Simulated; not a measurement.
# TlI: energies, forces and stress near the listed structure

Program: an electronic-structure code. Level of theory: DFT PBEsol, scalar-relativistic, plane waves, PAW. These are calculated values, not measurements.

### Step 1. The starting structure

Symmetry: Pm-3m, No. 221, cubic system. The conventional cell has a = 4.198 Å, b = 4.198 Å, c = 4.198 Å, α = 90.00°, β = 90.00°, γ = 90.00°. Tl (site symmetry m-3m) has 8 I at 3.64 Å as nearest neighbours. Around I (site symmetry m-3m) lie 8 Tl at 3.64 Å.

Structure file:

```
CELL_PARAMETERS angstrom
4.19800 0.00000 0.00000
0.00000 4.19800 0.00000
0.00000 0.00000 4.19800
ATOMIC_POSITIONS crystal
Tl 0.00000 0.00000 0.00000
I 0.50000 0.50000 0.50000
```

The structure comes from the Crystallography Open Database.

### Step 2. Strain and moves within the space group

Against the listed cell: strain xx, yy, zz, yz, xz, xy = -1.2, -1.2, -1.2, +0.0, +0.0, +0.0 %.

input.yaml reads:

```yaml
crystal:
  lattice:
    - [4.14947112, 0.0, 0.0]
    - [0.0, 4.14947112, 0.0]
    - [0.0, 0.0, 4.14947112]
  atoms:
    - { symbol: Tl, position: [0.0, 0.0, 0.0] }
    - { symbol: I, position: [0.5, 0.5, 0.5] }
basis:
  ecutwfc: 420
kpoints:
  mp_grid: { grid: [6, 6, 6] }
hamiltonian:
  xc: pbesol
scf:
  occupations: { method: gaussian, width: 0.02 }
output:
  forces: true
  stress: true
  eigenvalues: true
```

On the command line:

```sh
> dft run input.yaml --threads 1 --pin off --max-ram 1331MiB --backend cpu --events-out ev --progress --plain --runs-dir out
```

Q: Estimate wall time and peak memory on 1 thread of an x86-64 CPU, shared host.

About 3.8 s, with a peak of 0.35 GiB.
